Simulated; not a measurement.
**VCl2 (sextet): geometry optimisation**

Method: UKS PBE0/def2-TZVP; program: unnamed code, Gaussian basis.

**1. Where the work starts**

3 atoms, charge 0, spin multiplicity 6.

Atoms are counted from 1 here; the program's logs count them from 0.

Bond lengths: V1–Cl2 2.184 Å, V1–Cl3 2.184 Å. Angles: Cl2–V1–Cl3 180.0°.

As a file:

```xyz
3
charge 0, multiplicity 6
V     0.0000    0.0000    0.0000
Cl    0.0000    0.0000    2.1838
Cl    0.0000    0.0000   -2.1838
```

The start was built by rule and, where that kept it together, relaxed with GFN2-xTB. Sticks and bond lists go by distance. 

**2. The run**

Contents of in.yaml:

```yaml
crystal:
  periodic: [false, false, false]
  atoms:
    - {symbol: V, position_ang: [0.000000, 0.000000, 0.000000]}
    - {symbol: Cl, position_ang: [0.000000, 0.000000, 2.183828]}
    - {symbol: Cl, position_ang: [0.000000, 0.000000, -2.183828]}
basis:
  gaussian: {orbitals: def2-TZVP}
magnetization: {spin_polarized: true, initial_magnetization: 5}
hamiltonian: {xc: pbe0}
relax: {f_tol: 0.004, max_steps: 80}
```

Launch:

```console
> dft run in.yaml --threads 1 --pin off --events-out ev --progress --plain --max-ram 2176MiB
```

What time and memory should one allow on 1 thread of Intel Xeon 6975P-C, shared host?

About 80 s, with a peak of 0.39 GiB.
